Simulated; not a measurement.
# CdBr: one candidate structure, part 4 of 4

Aim: relax CdBr from this start, nickel arsenide type (P6_3/mmc, No. 194), and see where it ends.

DFT PBE, scalar-relativistic, plane waves, PAW. The steps go on from the part before.

**8. Full relaxation (the lower structure)**

File input.yaml:

```yaml
crystal:
  lattice:
    - [7.0295050474, 0.0, 0.0]
    - [0.0, 4.012794736, 0.0]
    - [-0.0145257843, 0.0, 10.4740352855]
  atoms:
    - { symbol: Cd, position: [0.6955170144, 0.75, 0.0008376809] }
    - { symbol: Cd, position: [0.3044829856, 0.25, 0.9991623191] }
    - { symbol: Cd, position: [0.2502191775, 0.25, 0.500660439] }
    - { symbol: Cd, position: [0.7497808225, 0.75, 0.499339561] }
    - { symbol: Br, position: [0.4170209756, 0.75, 0.3496301553] }
    - { symbol: Br, position: [0.9176940948, 0.25, 0.3488784598] }
    - { symbol: Br, position: [0.5829790244, 0.25, 0.6503698447] }
    - { symbol: Br, position: [0.0823059052, 0.75, 0.6511215402] }
basis:
  ecutwfc: 420
kpoints:
  mp_grid: { grid: [6, 10, 4] }
hamiltonian:
  xc: pbe
scf:
  occupations: { method: gaussian, width: 0.01 }
output:
  forces: true
  stress: true
  eigenvalues: true
relax:
  adjacent_minimum: "off"
  f_tol: 0.01
  max_steps: 80
  cell: { stress_tol: 0.05 }
```

Launch:

```sh
> dft run input.yaml --threads 1 --pin off --max-ram 2560MiB --backend cpu --events-out ev --progress --plain --runs-dir out
```

The program printed:

```text
Warning: RAYON_NUM_THREADS=1 ignored (pool sized by the plan → 1); use --threads N
Engine: dft, x86_64-unknown-linux-gnu
Pseudopotentials: kind: paw
Pseudopotential: Cd, paw, valence charge 20, recommended cutoff 420 eV (normal), Cd.paw
Pseudopotential: Br, paw, valence charge 7, recommended cutoff 420 eV (normal), Br.paw
Functional definition: PBE
  parameter kappa = 0.804
  parameter beta = 0.06672455060314922
  exchange = pbe_x(kappa = kappa, mu = beta*pi^2/3)
  correlation = pbe_c(beta = beta)
Crystal: 8 atoms, lattice volume = 295.451 Å³
Basis set: ecut = 420 eV, 5789 PW (Γ), exchange–correlation on 96×54×144 points (8 copies of the dense FFT grid, shifted against one another)
Bands: 65, of which v1, the nominal top of the filled ones, is band 54 counted from 1 (53 counted from 0)
Symmetry: 4 space group operations
Space group: P21/m (ITA 11), of the structure as read, at distance tolerance 6.7e-5 Å
k-points: 84 of 240
Non-local potential: Cd, projectors of the file, l = 0: 3, l = 1: 2, l = 2: 2, l = 3: 1
Non-local potential: Br, projectors of the file, l = 0: 2, l = 1: 2, l = 2: 2
PAW form: soft (Blöchl's): semilocal exchange-correlation on the pseudo side does not see the compensation charge
PAW one-centre angular grid: Cd, 590 points (default); XC on 64 Gauss nodes
PAW one-centre angular grid: Br, 110 points (default); XC on 64 Gauss nodes
Initial density: superposition of atomic densities (neutral atoms: chi_scale 0, normalization atom), corrected by the library's trained network
Initial wavefunctions: pseudopotential atomic-orbital guess
Functional: x = pbe(κ = 0.804, μ = 0.2195149727645171), c = pbe(β = 0.06672455060314922)
SCF iter   1: F=—  HF=-44154.752641 eV  |F-HF|=—  |Δ(HF+E_count)|=         —  Δρ=2.12e-3  dr2=1.51e-1  ethr=1.77e-3  ⟨swp⟩=9.1  Hψ=23023  notcnv=0  defer=19
preconditioner: auto → Resta (q_TF=auto, 2.307 Å⁻¹)  ε∞=3.9  [insulator: Δε(μ)=0.662 eV  Ē_g=11.027 eV  σ=0.010 eV  W_gap=1.00  n_scr=60 (ndim 8)  ℏωp=18.8 eV  f_vac=0.209  D(μ)=0.00/eV (n_scr^D=0)  ε∞_Penn≈3.9]
SCF iter   2: F=—  HF=-44154.721085 eV  |F-HF|=—  |Δ(HF+E_count)|=   3.16e-2  Δρ=1.60e-3  dr2=6.14e-2  ethr=1.40e-4  ⟨swp⟩=2.3  Hψ=9467  notcnv=0  defer=461
SCF iter   3: F=—  HF=-44154.694471 eV  |F-HF|=—  |Δ(HF+E_count)|=   2.66e-2  Δρ=8.62e-4  dr2=8.21e-3  ethr=5.69e-5  ⟨swp⟩=3.0  Hψ=7023  notcnv=0  defer=463
SCF iter   4: F=—  HF=-44154.692234 eV  |F-HF|=—  |Δ(HF+E_count)|=   2.24e-3  Δρ=3.39e-4  dr2=6.85e-4  ethr=7.60e-6  ⟨swp⟩=3.4  Hψ=8792  notcnv=0  defer=448
SCF iter   5: F=—  HF=-44154.692435 eV  |F-HF|=—  |Δ(HF+E_count)|=   2.01e-4  Δρ=1.19e-4  dr2=7.49e-5  ethr=6.35e-7  ⟨swp⟩=2.0  Hψ=8668  notcnv=0  defer=448
SCF iter   6: F=—  HF=-44154.692715 eV  |F-HF|=—  |Δ(HF+E_count)|=   2.79e-4  Δρ=5.22e-5  dr2=1.26e-5  ethr=6.93e-8  ⟨swp⟩=2.0  Hψ=7871  notcnv=0  defer=448
SCF iter   7: F=—  HF=-44154.692721 eV  |F-HF|=—  |Δ(HF+E_count)|=   6.99e-6  Δρ=1.92e-5  dr2=9.75e-7  ethr=1.17e-8  ⟨swp⟩=2.5  Hψ=8934  notcnv=0  defer=448
SCF iter   8: F=—  HF=-44154.692722 eV  |F-HF|=—  |Δ(HF+E_count)|=   5.72e-7  Δρ=6.11e-6  dr2=1.11e-7  ethr=9.03e-10  ⟨swp⟩=2.8  Hψ=9899  notcnv=0  defer=448
SCF iter   9: F=-44154.692722 eV  HF=-44154.692722 eV  |F-HF|=1.53e-10  |Δ(HF+E_count)|=   7.29e-8  Δρ=2.12e-6  dr2=1.47e-8  ethr=9.26e-11  ⟨swp⟩=12.5  Hψ=23743  notcnv=0
SCF 1 converged in 9 iterations: F = -44154.692722 eV  dr2 = 1.47e-8
relax step   1: F+E_penalty+E_count = -44154.69272214 eV  Δ(F+E_penalty+E_count) = +0.000e0 eV  max|allowed force component| = 4.070e-2 eV/Å  Δτ_max = 0.0000 Å  P = +0.068 GPa  Ω = 295.451 Å³  (9 SCF iters, dr2 threshold 1.00e-7 eV, accepted)
Crystal: 8 atoms, lattice volume = 295.795 Å³
Basis set: ecut = 420 eV, 5801 PW (Γ), exchange–correlation on 96×54×144 points (8 copies of the dense FFT grid, shifted against one another)
Initial density: handed on by an earlier stage of this run
Initial wavefunctions: those handed on with the density
iter 1 solved again at ethr=7.20e-7 eV; its pass at ethr=3.10e-3 eV (dr2=7.77e-4 eV) is discarded
SCF iter   1: F=—  HF=-44154.693384 eV  |F-HF|=—  |Δ(HF+E_count)|=         —  Δρ=5.07e-4  dr2=8.14e-4  ethr=7.20e-7  ⟨swp⟩=4.8  Hψ=25956  notcnv=0  defer=6
preconditioner: auto → Resta (q_TF=auto, 2.307 Å⁻¹)  ε∞=3.9  [insulator: Δε(μ)=0.079 eV  Ē_g=11.044 eV  σ=0.010 eV  W_gap=1.00  n_scr=60 (ndim 8)  ℏωp=18.8 eV  f_vac=0.206  D(μ)=0.00/eV (n_scr^D=0)  ε∞_Penn≈3.9]
SCF iter   2: F=—  HF=-44154.693180 eV  |F-HF|=—  |Δ(HF+E_count)|=   2.05e-4  Δρ=2.36e-4  dr2=1.42e-4  ethr=7.20e-7  ⟨swp⟩=2.2  Hψ=8465  notcnv=0  defer=1
SCF iter   3: F=—  HF=-44154.693154 eV  |F-HF|=—  |Δ(HF+E_count)|=   2.60e-5  Δρ=5.90e-5  dr2=1.57e-5  ethr=1.32e-7  ⟨swp⟩=2.0  Hψ=8236  notcnv=0
SCF iter   4: F=—  HF=-44154.693386 eV  |F-HF|=—  |Δ(HF+E_count)|=   2.32e-4  Δρ=1.62e-5  dr2=1.08e-6  ethr=1.45e-8  ⟨swp⟩=2.0  Hψ=8078  notcnv=0
SCF iter   5: F=—  HF=-44154.693386 eV  |F-HF|=—  |Δ(HF+E_count)|=   1.14e-7  Δρ=9.59e-6  dr2=2.40e-7  ethr=1.00e-9  ⟨swp⟩=2.0  Hψ=9660  notcnv=0
SCF iter   6: F=-44154.693386 eV  HF=-44154.693386 eV  |F-HF|=1.23e-8  |Δ(HF+E_count)|=   1.56e-8  Δρ=2.03e-6  dr2=1.53e-8  ethr=9.59e-11  ⟨swp⟩=7.8  Hψ=22353  notcnv=0
SCF 2 converged in 6 iterations: F = -44154.693386 eV  dr2 = 1.53e-8
relax step   2: F+E_penalty+E_count = -44154.69338610 eV  Δ(F+E_penalty+E_count) = -6.640e-4 eV  max|allowed force component| = 1.864e-2 eV/Å  Δτ_max = 0.0080 Å  P = -0.005 GPa  Ω = 295.795 Å³  energy of the carried Pulay correction = -5.457e-5 eV  (6 SCF iters, dr2 threshold 1.04e-7 eV, accepted)
Crystal: 8 atoms, lattice volume = 296.246 Å³
Basis set: ecut = 420 eV, 5813 PW (Γ), exchange–correlation on 96×54×144 points (8 copies of the dense FFT grid, shifted against one another)
iter 1 solved again at ethr=1.67e-7 eV; its pass at ethr=3.10e-3 eV (dr2=1.80e-4 eV) is discarded
SCF iter   1: F=—  HF=-44154.693415 eV  |F-HF|=—  |Δ(HF+E_count)|=         —  Δρ=1.73e-4  dr2=1.60e-4  ethr=1.67e-7  ⟨swp⟩=4.7  Hψ=24471  notcnv=0  defer=14
preconditioner: auto → Resta (q_TF=auto, 2.306 Å⁻¹)  ε∞=3.9  [insulator: Δε(μ)=0.099 eV  Ē_g=11.044 eV  σ=0.010 eV  W_gap=1.00  n_scr=60 (ndim 8)  ℏωp=18.8 eV  f_vac=0.208  D(μ)=0.00/eV (n_scr^D=0)  ε∞_Penn≈3.9]
SCF iter   2: F=—  HF=-44154.693397 eV  |F-HF|=—  |Δ(HF+E_count)|=   1.86e-5  Δρ=8.00e-5  dr2=2.50e-5  ethr=1.48e-7  ⟨swp⟩=2.1  Hψ=6455  notcnv=0  defer=2
SCF iter   3: F=—  HF=-44154.693341 eV  |F-HF|=—  |Δ(HF+E_count)|=   5.52e-5  Δρ=2.02e-5  dr2=1.31e-6  ethr=2.31e-8  ⟨swp⟩=2.2  Hψ=8188  notcnv=0
SCF iter   4: F=—  HF=-44154.693617 eV  |F-HF|=—  |Δ(HF+E_count)|=   2.75e-4  Δρ=8.11e-6  dr2=2.28e-7  ethr=1.21e-9  ⟨swp⟩=2.0  Hψ=8361  notcnv=0
SCF iter   5: F=—  HF=-44154.693617 eV  |F-HF|=—  |Δ(HF+E_count)|=   1.96e-9  Δρ=2.63e-6  dr2=2.87e-8  ethr=2.11e-10  ⟨swp⟩=2.0  Hψ=9659  notcnv=0
SCF iter   6: F=-44154.693617 eV  HF=-44154.693617 eV  |F-HF|=1.62e-9  |Δ(HF+E_count)|=   2.34e-8  Δρ=1.55e-6  dr2=7.08e-9  ethr=2.01e-11  ⟨swp⟩=7.2  Hψ=21053  notcnv=0
SCF 3 converged in 6 iterations: F = -44154.693617 eV  dr2 = 7.08e-9
relax step   3: F+E_penalty+E_count = -44154.69361683 eV  Δ(F+E_penalty+E_count) = -2.307e-4 eV  max|allowed force component| = 1.404e-2 eV/Å  Δτ_max = 0.0066 Å  P = +0.017 GPa  Ω = 296.246 Å³  energy of the carried Pulay correction = -1.262e-4 eV  (6 SCF iters, dr2 threshold 2.17e-8 eV, accepted)
[... from here on, the SCF cycles and remarks between the steps are left out ...]
relax step   4: F+E_penalty+E_count = -44154.69386970 eV  Δ(F+E_penalty+E_count) = -2.529e-4 eV  max|allowed force component| = 1.315e-2 eV/Å  Δτ_max = 0.0112 Å  P = +0.034 GPa  Ω = 297.635 Å³  energy of the carried Pulay correction = -3.454e-4 eV  (7 SCF iters, dr2 threshold 1.23e-8 eV, accepted)
relax step   5: F+E_penalty+E_count = -44154.69398662 eV  Δ(F+E_penalty+E_count) = -1.169e-4 eV  max|allowed force component| = 1.357e-2 eV/Å  Δτ_max = 0.0099 Å  P = +0.029 GPa  Ω = 299.415 Å³  energy of the carried Pulay correction = -6.236e-4 eV  (7 SCF iters, dr2 threshold 1.35e-8 eV, accepted)
relax step   6: F+E_penalty+E_count = -44154.69401882 eV  Δ(F+E_penalty+E_count) = -3.219e-5 eV  max|allowed force component| = 6.550e-3 eV/Å  Δτ_max = 0.0111 Å  P = +0.012 GPa  Ω = 301.345 Å³  energy of the carried Pulay correction = -9.223e-4 eV  (7 SCF iters, dr2 threshold 1.29e-8 eV, accepted)
relax step   7: F+E_penalty+E_count = -44154.69399461 eV  Δ(F+E_penalty+E_count) = +2.420e-5 eV  max|allowed force component| = 3.744e-3 eV/Å  Δτ_max = 0.0077 Å  P = -0.003 GPa  Ω = 302.564 Å³  energy of the carried Pulay correction = -1.109e-3 eV  (9 SCF iters, accepted)
relax step   8: F+E_penalty+E_count = -44154.69400310 eV  Δ(F+E_penalty+E_count) = -8.493e-6 eV  max|allowed force component| = 3.343e-3 eV/Å  Δτ_max = 0.0040 Å  P = +0.004 GPa  Ω = 302.921 Å³  energy of the carried Pulay correction = -1.164e-3 eV  (8 SCF iters, accepted)
relax step   9: F+E_penalty+E_count = -44154.69362624 eV  Δ(F+E_penalty+E_count) = +3.769e-4 eV  max|allowed force component| = 2.195e-2 eV/Å  Δτ_max = 0.0089 Å  P = -0.025 GPa  Ω = 303.384 Å³  energy of the carried Pulay correction = -1.235e-3 eV  (9 SCF iters, rejected (line search))
relax step  10: F+E_penalty+E_count = -44154.69404867 eV  Δ(F+E_penalty+E_count) = -4.557e-5 eV  max|allowed force component| = 6.720e-3 eV/Å  Δτ_max = 0.0048 Å  P = -0.007 GPa  Ω = 302.799 Å³  energy of the carried Pulay correction = -1.145e-3 eV  (8 SCF iters, accepted)
Initial wavefunctions: pseudopotential atomic-orbital guess (no wavefunctions were taken with the density)
iter 1 solved again at ethr=2.21e-6 eV; its pass at ethr=3.10e-3 eV (dr2=2.38e-3 eV) is discarded
SCF iter   1: F=—  HF=-44154.694854 eV  |F-HF|=—  |Δ(HF+E_count)|=         —  Δρ=4.74e-5  dr2=1.18e-6  ethr=2.21e-6  ⟨swp⟩=5.9  Hψ=40836  notcnv=0  defer=12
eigensolver tolerance schedule: the retry pair's looser diagonalisation over-reported the residual by 2015.33 of it (diagonalisation noise at an unbounded share of the residual, at the tolerance the schedule requests for it); recorded, not acted on — ethr = c·dr2/N_el stays at c = 1.0e-1
preconditioner: auto → Resta (q_TF=auto, 2.298 Å⁻¹)  ε∞=3.8  [insulator: Δε(μ)=0.127 eV  Ē_g=11.033 eV  σ=0.010 eV  W_gap=1.00  n_scr=60 (ndim 8)  ℏωp=18.6 eV  f_vac=0.227  D(μ)=0.00/eV (n_scr^D=0)  ε∞_Penn≈3.8]
SCF iter   2: F=—  HF=-44154.695088 eV  |F-HF|=—  |Δ(HF+E_count)|=   2.33e-4  Δρ=2.25e-5  dr2=2.91e-7  ethr=1.10e-9  ⟨swp⟩=2.9  Hψ=12036  notcnv=0  defer=10
SCF iter   3: F=—  HF=-44154.695088 eV  |F-HF|=—  |Δ(HF+E_count)|=   6.36e-7  Δρ=5.46e-6  dr2=1.48e-8  ethr=2.70e-10  ⟨swp⟩=2.3  Hψ=8142  notcnv=0  defer=10
SCF iter   4: F=—  HF=-44154.695088 eV  |F-HF|=—  |Δ(HF+E_count)|=   3.46e-8  Δρ=4.50e-7  dr2=1.80e-10  ethr=1.37e-11  ⟨swp⟩=2.0  Hψ=9357  notcnv=0  defer=10
SCF iter   5: F=-44154.695088 eV  HF=-44154.695088 eV  |F-HF|=1.46e-11  |Δ(HF+E_count)|=  3.27e-10  Δρ=1.45e-7  dr2=4.01e-11  ethr=1.00e-12  ⟨swp⟩=6.1  Hψ=20523  notcnv=0
SCF 11 converged in 5 iterations: F = -44154.695088 eV  dr2 = 4.01e-11
relax step  11: F+E_penalty+E_count = -44154.69508823 eV  Δ(F+E_penalty+E_count) = -1.040e-3 eV  max|allowed force component| = 6.742e-3 eV/Å  Δτ_max = 0.0000 Å  P = -0.009 GPa  Ω = 302.799 Å³  stress off target by 1.78e-2 GPa  SCF on the basis re-selected at this cell (its energy is not comparable with the rows above)  (5 SCF iters)
basis re-selected at this cell: Δ(F+E_penalty+E_count) = -1.040e-3 eV, ΔP = -0.003 GPa vs the last step (what re-selecting the basis moved, of the pressure what is left beyond the Pulay correction that the steps carried, after the strain that the cell walked since its last selection, with what the two solves' SCF thresholds leave and, on support functions, any second-order correction that the steps lacked; it is no measure of the basis error at this ecutwfc). This SCF's stress stands 1.78e-2 GPa from its target on what of the cell is left free (relax.cell.stress_tol is 5.00e-2 GPa) and its largest allowed force component is 6.74e-3 eV/Å (relax.f_tol is 1.00e-2 eV/Å): within both
SCF converged after 5 iterations
Free energy (F): -44154.695088 eV
Harris-Foulkes:  -44154.695088 eV  (|F-HF|=1.46e-11)
Internal energy: -44154.695088 eV  (E = F + TS)
E sigma→0 (E₀):  -44154.695088 eV
Fermi energy:    4.771433 eV
--- Per-component energies (eV) ---
  E_band       = -2410.640506
  E_kinetic    = 2550.032510
  E_local      = -20142.671887  (includes V_loc(G=0)·N_el)
  E_nonlocal   = 414.847583
  E_hartree    = 9136.628316
  E_xc         = -1759.001919
  E_vxc        = -1292.503867  (∫ρ·V_xc dr)
  E_paw        = -25323.000083  (= ΣΔE_a)
  E_vpaw       = -2213.602155  (= ΣTr[D̂ρ^β])
  E_aug_tail   = 0.000056  (compensation charges beyond the density's cutoff)
  E_ewald      = -9031.529664
  E_smearing   = -0.000000  (= −TS)
  E_closure    = 0.000000  (closes the sum)
  Σ components = -44154.695088   (vs F -44154.695088, Δ=0.00e0)
--- Forces (eV/Å), atoms counted from 1 ---
  atom   1  Cd     0.00138553    -0.00000000     0.00042592
  atom   2  Cd    -0.00138553     0.00000000    -0.00042592
  atom   3  Cd    -0.00572270     0.00000000     0.00001021
  atom   4  Cd     0.00572270    -0.00000000    -0.00001021
  atom   5  Br    -0.00167256    -0.00000000    -0.00047164
  atom   6  Br     0.00171406    -0.00000000     0.00674176
  atom   7  Br     0.00167256     0.00000000     0.00047164
  atom   8  Br    -0.00171406     0.00000000    -0.00674176
  max |Σ_I F_I| component: 8.67e-19 eV/Å
--- Stress (GPa, compression-positive) ---
       -0.006315       0.000000       0.002989
        0.000000      -0.004863      -0.000000
        0.002989      -0.000000      -0.016981
  P = ⅓ Tr σ = -0.0094 GPa (-0.094 kbar)
--- Band table (eV; the first three rows and the last of 84) ---
  k-point 0: bands = ["-98.7895", "-98.7895", "-96.8439", "-96.8437", "-59.8695", "-59.8691", "-59.8689", "-59.8687", "-59.8664", "-59.8663", "-57.9148", "-57.9144", "-57.8968", "-57.8954", "-57.8938", "-57.8934", "-11.6613", "-11.2661", "-11.2338", "-11.2243", "-4.9878", "-4.9859", "-4.9266", "-4.8775", "-4.8520", "-4.7328", "-4.7201", "-4.7182", "-4.6346", "-4.6037", "-2.8500", "-2.8345", "-2.8276", "-2.7815", "-2.7090", "-2.6760", "-2.6562", "-2.6505", "-2.6487", "-2.5207", "-1.4807", "-1.1039", "-0.7173", "0.5227", "0.6315", "1.1043", "1.4590", "1.4786", "1.5408", "1.5409", "1.7453", "1.8334", "1.8562", "4.3008", "5.2305", "5.6219", "6.3622", "6.6580", "7.6413", "7.8382", "9.1252", "9.9665", "10.0463", "10.0585", "10.3569"]
  k-point 1: bands = ["-98.7895", "-98.7895", "-96.8439", "-96.8437", "-59.8695", "-59.8691", "-59.8689", "-59.8687", "-59.8664", "-59.8663", "-57.9148", "-57.9144", "-57.8968", "-57.8954", "-57.8938", "-57.8934", "-11.6612", "-11.2661", "-11.2338", "-11.2243", "-4.9878", "-4.9859", "-4.9266", "-4.8775", "-4.8519", "-4.7328", "-4.7200", "-4.7182", "-4.6346", "-4.6037", "-2.8500", "-2.8345", "-2.8275", "-2.7815", "-2.7090", "-2.6760", "-2.6562", "-2.6506", "-2.6486", "-2.5207", "-1.4818", "-1.0947", "-0.7174", "0.5305", "0.6318", "0.9316", "1.4588", "1.4787", "1.5309", "1.7449", "1.7682", "1.8334", "1.8562", "4.2930", "5.0160", "5.5712", "6.4007", "6.9460", "7.5670", "7.9493", "8.9732", "9.9664", "10.0454", "10.1026", "10.4319"]
  k-point 2: bands = ["-98.7895", "-98.7895", "-96.8439", "-96.8437", "-59.8695", "-59.8691", "-59.8689", "-59.8687", "-59.8664", "-59.8663", "-57.9148", "-57.9144", "-57.8968", "-57.8954", "-57.8938", "-57.8934", "-11.6612", "-11.2662", "-11.2338", "-11.2243", "-4.9878", "-4.9859", "-4.9266", "-4.8775", "-4.8519", "-4.7328", "-4.7200", "-4.7181", "-4.6346", "-4.6037", "-2.8500", "-2.8345", "-2.8273", "-2.7815", "-2.7091", "-2.6760", "-2.6562", "-2.6507", "-2.6486", "-2.5207", "-1.4830", "-1.0852", "-0.7175", "0.5404", "0.6321", "0.8162", "1.4588", "1.4787", "1.5302", "1.7444", "1.8333", "1.8561", "1.9317", "4.2851", "4.8347", "5.5115", "6.4765", "7.2924", "7.3740", "8.0815", "8.8012", "9.9663", "10.0447", "10.1331", "10.4904"]
  k-point 83: bands = ["-98.7895", "-98.7895", "-96.8438", "-96.8438", "-59.8694", "-59.8694", "-59.8691", "-59.8691", "-59.8663", "-59.8663", "-57.9146", "-57.9146", "-57.8964", "-57.8964", "-57.8936", "-57.8936", "-11.2324", "-11.2324", "-11.2140", "-11.2140", "-4.9262", "-4.9262", "-4.8748", "-4.8748", "-4.7344", "-4.7344", "-4.6332", "-4.6332", "-4.6060", "-4.6060", "-2.8643", "-2.8643", "-2.7815", "-2.7815", "-2.6634", "-2.6634", "-2.6506", "-2.6506", "-2.5808", "-2.5808", "-1.4655", "-1.4655", "-0.7228", "-0.7228", "0.5549", "0.5549", "0.5965", "0.5965", "1.5407", "1.5407", "1.7148", "1.7148", "3.9361", "3.9361", "5.4955", "5.4955", "6.4230", "6.4230", "8.0148", "8.0148", "8.6881", "8.6881", "10.1097", "10.1097", "10.3946"]
--- Relaxed structure (10 steps of the walk, 9 accepted, 1 SCFs on fresh bases) ---
  F+E_penalty+E_count = -44154.69508823 eV   max|allowed force component| = 6.742e-3 eV/Å   (the final SCF, on the basis selected at the relaxed cell)
  cell:  # Å, volume = 302.7993 Å³
    - [7.013223419921859, 0.0, 0.03901320108344466]
    - [0.0, 4.017316003489561, 0.0]
    - [0.043637933543595867, 0.0, 10.747589276346796]
  atoms:
    - { symbol: Cd, position: [0.6967675003886209, 0.7499999999999998, -0.00176204406317095] }
    - { symbol: Cd, position: [0.3032324996113793, 0.24999999999999994, 1.001762044063171] }
    - { symbol: Cd, position: [0.24954388177267706, 0.24999999999999994, 0.5005876110675942] }
    - { symbol: Cd, position: [0.7504561182273232, 0.7499999999999998, 0.49941238893240564] }
    - { symbol: Br, position: [0.4186518807946458, 0.7499999999999998, 0.35293822631807187] }
    - { symbol: Br, position: [0.9191791183961426, 0.24999999999999994, 0.35227140739288115] }
    - { symbol: Br, position: [0.5813481192053542, 0.24999999999999994, 0.6470617736819282] }
    - { symbol: Br, position: [0.08082088160385764, 0.7499999999999998, 0.6477285926071187] }
```

Run time: 8.2 min. Hardware: 1 thread of Intel Xeon 6975P-C (Granite Rapids), shared host; peak memory 1.2 GiB.

The steps of the relaxation:

| step | energy from step 1 (eV/cell) | largest force component (eV/Å) | pressure (GPa) | volume (Å³) |
| --- | --- | --- | --- | --- |
| 1 | 0.0000 | 0.0407 | 0.07 | 295.45 |
| 2 | -0.0007 | 0.0186 | -0.01 | 295.79 |
| 3 | -0.0009 | 0.0140 | 0.02 | 296.25 |
| 4 | -0.0011 | 0.0132 | 0.03 | 297.64 |
| 5 | -0.0013 | 0.0136 | 0.03 | 299.41 |
| 6 | -0.0013 | 0.0066 | 0.01 | 301.34 |
| 7 | -0.0013 | 0.0037 | 0.00 | 302.56 |
| 8 | -0.0013 | 0.0033 | 0.00 | 302.92 |
| 9 | -0.0009 | 0.0219 | -0.03 | 303.38 |
| 10 | -0.0013 | 0.0067 | -0.01 | 302.80 |
| 11 | -0.0024 | 0.0067 | -0.01 | 302.80 |

Step 1 is the start. Step 11 repeats the geometry before it on a plane-wave basis chosen anew for that cell, so its energy need not be comparable with the rows above. Step 9 was tried and not accepted.

|  | before | after | change |
| --- | --- | --- | --- |
| a (Å) | 7.030 | 7.013 | -0.2 % |
| b (Å) | 4.013 | 4.017 | +0.1 % |
| c (Å) | 10.474 | 10.748 | +2.6 % |
| β (°) | 90.08 | 89.45 | -0.7 % |
| volume (Å³/atom) | 36.93 | 37.85 | +2.5 % |
| shortest distance (Å) | 2.812 | 2.811 | 0.0 % |
| space group (0.01 Å) | P2_1/m | P2_1/m | same |

The run keeps the 4 symmetry operations of the start, so it could not have lowered the symmetry.

**9. What came out**

What follows sums up all 4 parts.

Formation energies count from the elements, computed with the same settings in runs not shown here.

Rows marked E are candidates relaxed earlier by the same steps.

```
candidate                                     start  space group at the end  atoms  volume (Å³/atom)  energy above the lowest (meV/atom)  gap on the mesh (eV)  formation energy (eV/atom)
       A'                        from a rattle test                  P2_1/m      8             37.85                                 0.0                  0.13                      -0.520
        A  nickel arsenide type (P6_3/mmc, No. 194)                P6_3/mmc      4             29.97                               231.5                  0.00                      -0.289
       E1          NaTl (B32) type (Fd-3m, No. 227)                   Fd-3m      4             27.29                               482.0                  0.00                      -0.038
```

**Reading.** A' (P2_1/m) is lowest, 231 meV/atom under A. Other structures, not tried here, may lie lower. With -0.52 eV/atom the lowest lies under the elements, which doesn't yet make it stable against other compounds of them. Spin polarisation is off in the runs that give these values; a magnetic solution could lie lower. Where a structure here is layered, its layers are held mostly by dispersion, which this level lacks, so their spacing and the stiffness across them are unreliable there.
